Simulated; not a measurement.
# LuHg3Te3: one candidate of a structure search, part 2 of 3

Aim: relax a trial structure of LuHg3Te3 and see where it ends.

DFT PBE, scalar-relativistic, plane waves, PAW. The steps go on from the part before.

### 3 Final relaxation

input.yaml reads:

```yaml
crystal:
  lattice:
    - [5.98388386, 0.0, 0.0]
    - [0.0, 5.98388386, 0.0]
    - [0.0, 0.0, 5.98388386]
  atoms:
    - { symbol: Lu, position: [0.0, 0.0, 0.0] }
    - { symbol: Hg, position: [0.5, 0.0, 0.0] }
    - { symbol: Hg, position: [0.0, 0.5, 0.0] }
    - { symbol: Hg, position: [0.0, 0.0, 0.5] }
    - { symbol: Te, position: [0.0, 0.5, 0.5] }
    - { symbol: Te, position: [0.5, 0.0, 0.5] }
    - { symbol: Te, position: [0.5, 0.5, 0.0] }
basis:
  ecutwfc: 420
kpoints:
  mp_grid: { grid: [6, 6, 6] }
hamiltonian:
  xc: pbe
scf:
  occupations: { method: gaussian, width: 0.1 }
output:
  forces: true
  stress: true
  eigenvalues: true
  write_density: true
  write_potential: true
  elf: true
  volumetric_format: npy
relax:
  adjacent_minimum: "off"
  f_tol: 0.01
  max_steps: 80
  cell: { stress_tol: 0.05 }
```

Run with:

```
> dft run input.yaml --threads 1 --pin off --max-ram 2048MiB --backend cpu --events-out ev --progress --plain --runs-dir out
```

What it wrote:

```text
Warning: RAYON_NUM_THREADS=1 ignored (pool sized by the plan → 1); use --threads N
Engine: dft, x86_64-unknown-linux-gnu
Pseudopotentials: kind: paw
Pseudopotential: Lu, paw, valence charge 25, recommended cutoff 420 eV (normal), Lu.paw
Pseudopotential: Hg, paw, valence charge 20, recommended cutoff 420 eV (normal), Hg.paw
Pseudopotential: Te, paw, valence charge 16, recommended cutoff 420 eV (normal), Te.paw
Functional definition: PBE
  parameter kappa = 0.804
  parameter beta = 0.06672455060314922
  exchange = pbe_x(kappa = kappa, mu = beta*pi^2/3)
  correlation = pbe_c(beta = beta)
Crystal: 7 atoms, lattice volume = 214.264 Å³
Basis set: ecut = 420 eV, 4139 PW (Γ), exchange–correlation on 80×80×80 points (8 copies of the dense FFT grid, shifted against one another)
Bands: 80, of which v1, the nominal top of the filled ones, is band 67 counted from 1 (66 counted from 0)
Symmetry: 48 space group operations
Space group: Pm-3m (ITA 221), of the structure as read, at distance tolerance 6.0e-5 Å
k-points: 20 of 216
Non-local potential: Lu, projectors of the file, l = 0: 3, l = 1: 2, l = 2: 2, l = 3: 3
Non-local potential: Hg, projectors of the file, l = 0: 3, l = 1: 2, l = 2: 2, l = 3: 1
Non-local potential: Te, projectors of the file, l = 0: 2, l = 1: 2, l = 2: 2, l = 3: 2
PAW form: soft (Blöchl's): semilocal exchange-correlation on the pseudo side does not see the compensation charge
PAW one-centre angular grid: Lu, 590 points (default); XC on 64 Gauss nodes
PAW one-centre angular grid: Hg, 590 points (default); XC on 64 Gauss nodes
PAW one-centre angular grid: Te, 590 points (default); XC on 64 Gauss nodes
Initial density: superposition of atomic densities (neutral atoms: chi_scale 0, normalization atom), corrected by the library's trained network
Initial wavefunctions: pseudopotential atomic-orbital guess
Functional: x = pbe(κ = 0.804, μ = 0.2195149727645171), c = pbe(β = 0.06672455060314922)
SCF iter   1: F=—  HF=-77111.488070 eV  |F-HF|=—  |Δ(HF+E_count)|=         —  Δρ=2.58e-3  dr2=6.38e-2  ethr=1.77e-3  ⟨swp⟩=7.3  Hψ=6751  notcnv=0  defer=16
preconditioner: auto → LDOS  [metal: Δε(μ)=0.022 eV  Ē_g=9.220 eV  σ=0.100 eV  W_gap=0.12  n_scr=56 (ndim 8)  ℏωp=21.4 eV  f_vac=0.060  D(μ)=3.19/eV (n_scr^D=18)  β→1.0]
SCF iter   2: F=—  HF=-77111.477443 eV  |F-HF|=—  |Δ(HF+E_count)|=   1.06e-2  Δρ=2.03e-3  dr2=3.37e-2  ethr=4.80e-5  ⟨swp⟩=2.4  Hψ=3239  notcnv=0  defer=49
SCF iter   3: F=—  HF=-77111.470150 eV  |F-HF|=—  |Δ(HF+E_count)|=   7.29e-3  Δρ=4.20e-4  dr2=3.25e-4  ethr=2.53e-5  ⟨swp⟩=2.0  Hψ=1835  notcnv=0  defer=49
SCF iter   4: F=—  HF=-77111.470217 eV  |F-HF|=—  |Δ(HF+E_count)|=   6.67e-5  Δρ=2.49e-4  dr2=2.19e-4  ethr=2.45e-7  ⟨swp⟩=3.0  Hψ=3388  notcnv=0  defer=49
SCF iter   5: F=—  HF=-77111.470156 eV  |F-HF|=—  |Δ(HF+E_count)|=   6.11e-5  Δρ=9.88e-5  dr2=2.21e-5  ethr=1.65e-7  ⟨swp⟩=2.2  Hψ=2939  notcnv=0  defer=38
SCF iter   6: F=—  HF=-77111.470039 eV  |F-HF|=—  |Δ(HF+E_count)|=   1.18e-4  Δρ=8.94e-5  dr2=1.48e-5  ethr=1.67e-8  ⟨swp⟩=3.0  Hψ=3149  notcnv=0  defer=38
SCF iter   7: F=—  HF=-77111.470031 eV  |F-HF|=—  |Δ(HF+E_count)|=   7.06e-6  Δρ=2.24e-5  dr2=1.31e-6  ethr=1.12e-8  ⟨swp⟩=3.0  Hψ=3058  notcnv=0  defer=38
SCF iter   8: F=—  HF=-77111.470031 eV  |F-HF|=—  |Δ(HF+E_count)|=   2.99e-7  Δρ=9.05e-6  dr2=1.61e-7  ethr=9.85e-10  ⟨swp⟩=2.0  Hψ=2800  notcnv=0  defer=38
SCF iter   9: F=-77111.470031 eV  HF=-77111.470031 eV  |F-HF|=5.84e-9  |Δ(HF+E_count)|=   2.41e-8  Δρ=1.86e-6  dr2=6.63e-9  ethr=7.52e-11  ⟨swp⟩=17.5  Hψ=15651  notcnv=0
SCF 1 converged in 9 iterations: F = -77111.470031 eV  dr2 = 6.63e-9
relax step   1: F+E_penalty+E_count = -77111.47003113 eV  Δ(F+E_penalty+E_count) = +0.000e0 eV  max|allowed force component| = 5.362e-29 eV/Å  Δτ_max = 0.0000 Å  P = +1.477 GPa  Ω = 214.264 Å³  (9 SCF iters, dr2 threshold 1.00e-7 eV, accepted)
Crystal: 7 atoms, lattice volume = 224.723 Å³
Basis set: ecut = 420 eV, 4385 PW (Γ), exchange–correlation on 80×80×80 points (8 copies of the dense FFT grid, shifted against one another)
Initial density: handed on by an earlier stage of this run
Initial wavefunctions: those handed on with the density
iter 1 solved again at ethr=8.84e-5 eV; its pass at ethr=3.10e-3 eV (dr2=1.18e-1 eV) is discarded
SCF iter   1: F=—  HF=-77111.523504 eV  |F-HF|=—  |Δ(HF+E_count)|=         —  Δρ=3.82e-3  dr2=1.18e-1  ethr=8.84e-5  ⟨swp⟩=2.5  Hψ=10209  notcnv=0
preconditioner: auto → LDOS  [metal: Δε(μ)=0.041 eV  Ē_g=9.077 eV  σ=0.100 eV  W_gap=0.23  n_scr=56 (ndim 8)  ℏωp=20.9 eV  f_vac=0.068  D(μ)=4.20/eV (n_scr^D=26)  β→1.0]
SCF iter   2: F=—  HF=-77111.512963 eV  |F-HF|=—  |Δ(HF+E_count)|=   1.05e-2  Δρ=4.08e-3  dr2=8.05e-2  ethr=8.84e-5  ⟨swp⟩=3.9  Hψ=3439  notcnv=0
SCF iter   3: F=—  HF=-77111.496539 eV  |F-HF|=—  |Δ(HF+E_count)|=   1.64e-2  Δρ=7.92e-4  dr2=2.26e-3  ethr=6.05e-5  ⟨swp⟩=2.9  Hψ=3376  notcnv=0  defer=42
SCF iter   4: F=—  HF=-77111.495248 eV  |F-HF|=—  |Δ(HF+E_count)|=   1.29e-3  Δρ=2.57e-4  dr2=1.41e-4  ethr=1.70e-6  ⟨swp⟩=3.0  Hψ=3730  notcnv=0  defer=42
SCF iter   5: F=—  HF=-77111.495113 eV  |F-HF|=—  |Δ(HF+E_count)|=   1.35e-4  Δρ=8.57e-5  dr2=1.25e-5  ethr=1.06e-7  ⟨swp⟩=3.0  Hψ=3523  notcnv=0  defer=42
SCF iter   6: F=—  HF=-77111.495115 eV  |F-HF|=—  |Δ(HF+E_count)|=   2.08e-6  Δρ=1.87e-5  dr2=1.41e-6  ethr=9.43e-9  ⟨swp⟩=2.1  Hψ=2657  notcnv=0  defer=42
SCF iter   7: F=-77111.495115 eV  HF=-77111.495115 eV  |F-HF|=1.92e-9  |Δ(HF+E_count)|=   1.30e-7  Δρ=5.37e-6  dr2=5.60e-8  ethr=5.26e-10  ⟨swp⟩=19.8  Hψ=19677  notcnv=0
SCF 2 converged in 7 iterations: F = -77111.495115 eV  dr2 = 5.60e-8
relax step   2: F+E_penalty+E_count = -77111.49511517 eV  Δ(F+E_penalty+E_count) = -2.508e-2 eV  max|allowed force component| = 5.612e-29 eV/Å  Δτ_max = 0.0000 Å  P = -0.540 GPa  Ω = 224.723 Å³  energy of the carried Pulay correction = -2.248e-3 eV  (7 SCF iters, dr2 threshold 7.00e-7 eV, accepted)
Crystal: 7 atoms, lattice volume = 221.824 Å³
iter 1 solved again at ethr=7.05e-6 eV; its pass at ethr=3.10e-3 eV (dr2=9.38e-3 eV) is discarded
SCF iter   1: F=—  HF=-77111.503145 eV  |F-HF|=—  |Δ(HF+E_count)|=         —  Δρ=1.09e-3  dr2=9.63e-3  ethr=7.05e-6  ⟨swp⟩=2.9  Hψ=8605  notcnv=0
preconditioner: auto → LDOS  [metal: Δε(μ)=0.049 eV  Ē_g=9.092 eV  σ=0.100 eV  W_gap=0.27  n_scr=56 (ndim 8)  ℏωp=21.0 eV  f_vac=0.064  D(μ)=4.68/eV (n_scr^D=26)  β→1.0]
SCF iter   2: F=—  HF=-77111.501552 eV  |F-HF|=—  |Δ(HF+E_count)|=   1.59e-3  Δρ=8.13e-4  dr2=1.79e-3  ethr=7.05e-6  ⟨swp⟩=2.0  Hψ=2295  notcnv=0
SCF iter   3: F=—  HF=-77111.501163 eV  |F-HF|=—  |Δ(HF+E_count)|=   3.89e-4  Δρ=1.66e-4  dr2=6.71e-5  ethr=1.35e-6  ⟨swp⟩=2.0  Hψ=2666  notcnv=0
SCF iter   4: F=—  HF=-77111.501046 eV  |F-HF|=—  |Δ(HF+E_count)|=   1.17e-4  Δρ=9.36e-5  dr2=1.25e-5  ethr=5.04e-8  ⟨swp⟩=3.0  Hψ=3710  notcnv=0
SCF iter   5: F=—  HF=-77111.501036 eV  |F-HF|=—  |Δ(HF+E_count)|=   9.80e-6  Δρ=2.37e-5  dr2=8.01e-7  ethr=9.41e-9  ⟨swp⟩=3.0  Hψ=2913  notcnv=0
SCF iter   6: F=-77111.501036 eV  HF=-77111.501036 eV  |F-HF|=6.75e-9  |Δ(HF+E_count)|=   4.32e-8  Δρ=6.28e-6  dr2=7.98e-8  ethr=5.26e-10  ⟨swp⟩=17.9  Hψ=18951  notcnv=0
SCF 3 converged in 6 iterations: F = -77111.501036 eV  dr2 = 7.98e-8
relax step   3: F+E_penalty+E_count = -77111.50103648 eV  Δ(F+E_penalty+E_count) = -5.921e-3 eV  max|allowed force component| = 9.128e-30 eV/Å  Δτ_max = 0.0000 Å  P = -0.040 GPa  Ω = 221.824 Å³  energy of the carried Pulay correction = -1.636e-3 eV  (6 SCF iters, dr2 threshold 7.00e-7 eV, accepted)
Basis set: ecut = 420 eV, 4385 PW (Γ), exchange–correlation on 90×90×90 points (8 copies of the dense FFT grid, shifted against one another)
Initial wavefunctions: pseudopotential atomic-orbital guess (no wavefunctions were taken with the density)
iter 1 solved again at ethr=2.75e-8 eV; its pass at ethr=3.10e-3 eV (dr2=3.66e-5 eV) is discarded
SCF iter   1: F=—  HF=-77111.500167 eV  |F-HF|=—  |Δ(HF+E_count)|=         —  Δρ=2.48e-4  dr2=4.23e-6  ethr=2.75e-8  ⟨swp⟩=5.0  Hψ=13687  notcnv=0
preconditioner: auto → LDOS  [metal: Δε(μ)=0.047 eV  Ē_g=9.099 eV  σ=0.100 eV  W_gap=0.26  n_scr=56 (ndim 8)  ℏωp=21.0 eV  f_vac=0.065  D(μ)=4.48/eV (n_scr^D=26)  β→1.0]
SCF iter   2: F=—  HF=-77111.502663 eV  |F-HF|=—  |Δ(HF+E_count)|=   2.50e-3  Δρ=2.01e-5  dr2=5.96e-7  ethr=3.18e-9  ⟨swp⟩=3.0  Hψ=3065  notcnv=0
SCF iter   3: F=—  HF=-77111.502659 eV  |F-HF|=—  |Δ(HF+E_count)|=   4.01e-6  Δρ=2.21e-5  dr2=6.77e-7  ethr=4.48e-10  ⟨swp⟩=3.0  Hψ=3987  notcnv=0
SCF iter   4: F=—  HF=-77111.502662 eV  |F-HF|=—  |Δ(HF+E_count)|=   3.07e-6  Δρ=8.69e-6  dr2=1.15e-7  ethr=4.48e-10  ⟨swp⟩=3.0  Hψ=2773  notcnv=0
SCF iter   5: F=—  HF=-77111.502662 eV  |F-HF|=—  |Δ(HF+E_count)|=   3.03e-7  Δρ=2.09e-6  dr2=8.28e-9  ethr=8.68e-11  ⟨swp⟩=3.0  Hψ=2956  notcnv=0
SCF iter   6: F=—  HF=-77111.502662 eV  |F-HF|=—  |Δ(HF+E_count)|=   2.52e-8  Δρ=5.61e-7  dr2=8.21e-10  ethr=6.23e-12  ⟨swp⟩=3.0  Hψ=3690  notcnv=0
SCF iter   7: F=-77111.502662 eV  HF=-77111.502662 eV  |F-HF|=7.28e-11  |Δ(HF+E_count)|=  1.89e-10  Δρ=1.26e-7  dr2=5.81e-11  ethr=1.00e-12  ⟨swp⟩=7.5  Hψ=11620  notcnv=0
SCF 4 converged in 7 iterations: F = -77111.502662 eV  dr2 = 5.81e-11
relax step   4: F+E_penalty+E_count = -77111.50266202 eV  Δ(F+E_penalty+E_count) = -1.626e-3 eV  max|allowed force component| = 4.827e-29 eV/Å  Δτ_max = 0.0000 Å  P = -0.042 GPa  Ω = 221.824 Å³  stress off target by 4.18e-2 GPa  SCF on the basis re-selected at this cell (its energy is not comparable with the rows above)  (7 SCF iters)
basis re-selected at this cell: Δ(F+E_penalty+E_count) = -1.626e-3 eV, ΔP = -0.002 GPa vs the last step (what re-selecting the basis moved, of the pressure what is left beyond the Pulay correction that the steps carried, after the strain that the cell walked since its last selection, with what the two solves' SCF thresholds leave and, on support functions, any second-order correction that the steps lacked; it is no measure of the basis error at this ecutwfc). The dense FFT grid was sized anew with the basis: this SCF ran on 45×45×45 points, the steps before it on 40×40×40, so part of this shift can come from that change (see relax.cell in the input reference). This SCF's stress stands 4.18e-2 GPa from its target on what of the cell is left free (relax.cell.stress_tol is 5.00e-2 GPa) and its largest allowed force component is 4.83e-29 eV/Å (relax.f_tol is 1.00e-2 eV/Å): within both
SCF converged after 7 iterations
Free energy (F): -77111.502662 eV
Harris-Foulkes:  -77111.502662 eV  (|F-HF|=7.28e-11)
Internal energy: -77111.480263 eV  (E = F + TS)
E sigma→0 (E₀):  -77111.491463 eV
Entropy (-TS):   -0.022399 eV (-3.200 meV/atom)
Fermi energy:    9.997228 eV
--- Per-component energies (eV) ---
  E_band       = -2315.176353
  E_kinetic    = 2763.687272
  E_local      = -21605.749838  (includes V_loc(G=0)·N_el)
  E_nonlocal   = -140.618918
  E_hartree    = 10065.077003
  E_xc         = -1250.148910
  E_vxc        = -1354.582405  (∫ρ·V_xc dr)
  E_paw        = -51191.798381  (= ΣΔE_a)
  E_vpaw       = -2108.068844  (= ΣTr[D̂ρ^β])
  E_aug_tail   = 0.002158  (compensation charges beyond the density's cutoff)
  E_ewald      = -15751.930649
  E_smearing   = -0.022399  (= −TS)
  E_closure    = 0.000000  (closes the sum)
  Σ components = -77111.502662   (vs F -77111.502662, Δ=0.00e0)
--- Forces (eV/Å), atoms counted from 1 ---
  atom   1  Lu     0.00000000    -0.00000000    -0.00000000
  atom   2  Hg    -0.00000000     0.00000000     0.00000000
  atom   3  Hg    -0.00000000    -0.00000000     0.00000000
  atom   4  Hg    -0.00000000    -0.00000000    -0.00000000
  atom   5  Te    -0.00000000     0.00000000    -0.00000000
  atom   6  Te    -0.00000000     0.00000000     0.00000000
  atom   7  Te    -0.00000000     0.00000000     0.00000000
  max |Σ_I F_I| component: 4.89e-29 eV/Å
--- Stress (GPa, compression-positive) ---
       -0.041819      -0.000000      -0.000000
       -0.000000      -0.041819       0.000000
       -0.000000       0.000000      -0.041819
  P = ⅓ Tr σ = -0.0418 GPa (-0.418 kbar)
--- Band table (eV; the first three rows and the last of 20) ---
  k-point 0: bands = ["-105.2901", "-105.2901", "-105.2901", "-53.8261", "-53.8261", "-53.8261", "-53.6639", "-53.6639", "-53.6639", "-53.6639", "-53.6639", "-53.6639", "-47.6640", "-26.7561", "-26.7561", "-26.7549", "-26.7505", "-26.7505", "-26.7505", "-26.5532", "-26.5532", "-26.5532", "-26.5510", "-26.5510", "-26.5510", "-26.4881", "-26.4872", "-26.4872", "-18.3040", "-18.3040", "-18.3040", "-1.5337", "-0.7832", "-0.7832", "2.1857", "2.4828", "2.4828", "2.5973", "2.5973", "2.5973", "2.9444", "2.9939", "2.9939", "2.9939", "3.0251", "3.0251", "3.0251", "3.4834", "3.4834", "3.6283", "3.6322", "3.6322", "3.6322", "3.6351", "3.6351", "3.6351", "6.2158", "6.3775", "6.3775", "6.3775", "6.4400", "6.4400", "7.6418", "7.6418", "7.6418", "9.6191", "9.6191", "9.6191", "11.8562", "11.8562", "11.8562", "12.6019", "12.6019", "12.6019", "14.3715", "14.3715", "14.7384", "15.5621", "16.1090", "16.1090"]
  k-point 1: bands = ["-105.2901", "-105.2901", "-105.2901", "-53.8261", "-53.8261", "-53.8261", "-53.6639", "-53.6639", "-53.6639", "-53.6639", "-53.6639", "-53.6639", "-47.6639", "-26.7560", "-26.7560", "-26.7549", "-26.7505", "-26.7505", "-26.7505", "-26.5532", "-26.5531", "-26.5531", "-26.5512", "-26.5512", "-26.5510", "-26.4880", "-26.4872", "-26.4872", "-18.3055", "-18.3041", "-18.3041", "-1.4669", "-0.8120", "-0.7324", "2.2204", "2.4798", "2.4996", "2.5992", "2.6176", "2.6176", "2.8993", "2.9597", "2.9597", "2.9939", "3.0186", "3.0186", "3.0229", "3.2946", "3.4408", "3.6288", "3.6329", "3.6337", "3.6337", "3.6396", "3.6396", "3.6460", "5.5257", "5.7631", "6.4671", "6.4736", "6.4736", "7.4904", "7.5853", "7.5853", "8.7080", "9.5791", "9.5791", "9.5978", "11.6567", "11.8529", "11.8529", "11.8626", "12.5104", "12.5104", "14.3717", "14.5303", "15.1054", "15.9825", "16.1805", "16.2745"]
  k-point 2: bands = ["-105.2901", "-105.2901", "-105.2901", "-53.8262", "-53.8261", "-53.8261", "-53.6639", "-53.6639", "-53.6639", "-53.6639", "-53.6639", "-53.6639", "-47.6638", "-26.7558", "-26.7558", "-26.7549", "-26.7505", "-26.7505", "-26.7505", "-26.5532", "-26.5527", "-26.5527", "-26.5516", "-26.5516", "-26.5510", "-26.4878", "-26.4874", "-26.4871", "-18.3084", "-18.3041", "-18.3041", "-1.2922", "-0.9073", "-0.6217", "2.2738", "2.4654", "2.5566", "2.6032", "2.6747", "2.6747", "2.7748", "2.8754", "2.8754", "2.9152", "2.9939", "3.0066", "3.0066", "3.0183", "3.3631", "3.6297", "3.6340", "3.6340", "3.6343", "3.6507", "3.6507", "3.6700", "5.1702", "5.1958", "6.6473", "6.7320", "6.7320", "7.3918", "7.3918", "8.4911", "9.5287", "9.5287", "9.6361", "10.3585", "10.7009", "11.8382", "11.8382", "11.8757", "12.3171", "12.3171", "14.2045", "14.3820", "15.4585", "15.7646", "15.9609", "15.9758"]
  k-point 19: bands = ["-105.2901", "-105.2901", "-105.2901", "-53.8265", "-53.8260", "-53.8260", "-53.6640", "-53.6640", "-53.6640", "-53.6638", "-53.6638", "-53.6638", "-47.6635", "-26.7551", "-26.7551", "-26.7551", "-26.7508", "-26.7503", "-26.7503", "-26.5523", "-26.5523", "-26.5523", "-26.5520", "-26.5520", "-26.5520", "-26.4873", "-26.4873", "-26.4873", "-18.3100", "-18.3100", "-18.3100", "-0.5952", "-0.5952", "-0.5952", "2.4736", "2.4736", "2.4736", "2.4832", "2.4832", "2.4832", "2.6376", "2.6376", "2.6376", "2.8038", "2.9165", "2.9165", "2.9165", "3.0434", "3.0434", "3.6186", "3.6186", "3.6186", "3.6327", "3.6642", "3.6642", "3.6642", "4.3156", "4.3156", "4.3156", "6.9599", "7.6161", "10.1447", "10.1447", "10.2339", "10.2339", "10.2842", "10.2842", "10.2842", "10.7272", "10.7272", "10.7272", "12.6113", "12.6113", "12.6113", "13.8970", "13.8970", "13.8970", "15.2808", "15.2808", "15.2808"]
--- Relaxed structure (3 steps of the walk, 3 accepted, 1 SCFs on fresh bases) ---
  F+E_penalty+E_count = -77111.50266202 eV   max|allowed force component| = 4.827e-29 eV/Å   (the final SCF, on the basis selected at the relaxed cell)
  cell:  # Å, volume = 221.8238 Å³
    - [6.053446195576457, 1.0191379289049124e-33, -6.419766481290786e-34]
    - [-8.024708101613454e-36, 6.053446195576457, 0.0]
    - [-1.2839532962581574e-34, 0.0, 6.053446195576457]
  atoms:
    - { symbol: Lu, position: [-4.47448690010992e-46, -2.156385133190386e-46, 1.0210472443397248e-46] }
    - { symbol: Hg, position: [0.5, -4.0005942180659984e-47, -2.4739110156613363e-47] }
    - { symbol: Hg, position: [-6.8162741629237395e-46, 0.5, 3.3802587952543787e-47] }
    - { symbol: Hg, position: [-3.791450379501284e-46, -1.4391146900543362e-47, 0.5] }
    - { symbol: Te, position: [1.3800018751148025e-46, 0.5, 0.5] }
    - { symbol: Te, position: [0.5, 1.0145814839509975e-46, 0.5] }
    - { symbol: Te, position: [0.5, 0.5, -5.2279277729403347e-48] }
```

Wall time 36 s (1 thread of AMD EPYC 9R45 (Zen 5), shared host); peak memory 0.73 GiB.

Relaxation path:

```
step  energy from step 1 (eV/cell)  largest force component (eV/Å)  pressure (GPa)  volume (Å³)
   1                        0.0000                          0.0000            1.48       214.26
   2                       -0.0251                          0.0000           -0.54       224.72
   3                       -0.0310                          0.0000           -0.04       221.82
   4                       -0.0326                          0.0000           -0.04       221.82
```

Step 1 is the start. Step 4 repeats the geometry before it on a plane-wave basis chosen anew for that cell, so its energy need not be comparable with the rows above.

|  | before | after | change |
| --- | --- | --- | --- |
| a (Å) | 5.984 | 6.053 | +1.2 % |
| b (Å) | 5.984 | 6.053 | +1.2 % |
| c (Å) | 5.984 | 6.053 | +1.2 % |
| volume (Å³/atom) | 30.61 | 31.69 | +3.5 % |
| shortest distance (Å) | 2.992 | 3.027 | +1.2 % |
| space group (0.01 Å) | Pm-3m | Pm-3m | same |

The run keeps the 48 symmetry operations of the start, so it could not have lowered the symmetry.

Density in a lattice plane of the grid's cell (edges 6.05 and 6.05 Å, at 0.000 of the third edge), which holds Lu and Hg and Te.

Ten even steps from ' ' (0.07 e/Å³) to '@' (47.53 e/Å³):
```
++==..              ..::::::..              ..==
....                    ..                    ..
                                                
                                                
                                                
                                                
                                                
..                                              
::::..                ..::..                ..::
--::..              ..::--::..              ..::
::::..                ..::..                ..::
..                                              
                                                
                                                
                                                
                                                
                                                
....                    ..                    ..
++==..              ..::::::..              ..==
@@**::              ..::--::..              ::**
```
Columns run along the first of these edges and rows up along the second, over one cell in 24 and 20 even steps from the bottom left corner. Atoms in the plane (fractional): Lu at (1.00, 0.00), Hg at (0.50, 1.00), Hg at (1.00, 0.50), Te at (0.50, 0.50).

ELF in the same plane.

Values, 12 rows by 12 columns:
```
0.86 0.74 0.18 0.29 0.34 0.47 0.53 0.47 0.34 0.29 0.18 0.74
0.36 0.18 0.08 0.21 0.28 0.30 0.34 0.30 0.28 0.21 0.08 0.18
0.31 0.29 0.21 0.17 0.23 0.30 0.33 0.30 0.23 0.17 0.21 0.29
0.36 0.34 0.28 0.23 0.45 0.50 0.48 0.50 0.45 0.23 0.28 0.34
0.52 0.47 0.30 0.30 0.50 0.35 0.13 0.35 0.50 0.30 0.30 0.47
0.78 0.53 0.34 0.33 0.48 0.13 0.01 0.13 0.48 0.33 0.34 0.53
0.52 0.47 0.30 0.30 0.50 0.35 0.13 0.35 0.50 0.30 0.30 0.47
0.36 0.34 0.28 0.23 0.45 0.50 0.48 0.50 0.45 0.23 0.28 0.34
0.31 0.29 0.21 0.17 0.23 0.30 0.33 0.30 0.23 0.17 0.21 0.29
0.36 0.18 0.08 0.21 0.28 0.30 0.34 0.30 0.28 0.21 0.08 0.18
0.86 0.74 0.18 0.29 0.34 0.47 0.53 0.47 0.34 0.29 0.18 0.74
0.80 0.86 0.36 0.31 0.36 0.52 0.78 0.52 0.36 0.31 0.36 0.86
```
Columns run along the first of these edges and rows up along the second, over one cell in 12 and 12 even steps from the bottom left corner. Atoms in the plane (fractional): Lu at (1.00, 0.00), Hg at (0.50, 1.00), Hg at (1.00, 0.50), Te at (0.50, 0.50).

Both are smooth fields of the valence electrons: close to the nuclei they are not physical.

Outside the cores ELF peaks at 0.83 beside Te, off the lines to its neighbours, 1.4 Å from Te.

(Part 2 of 3 ends here.)
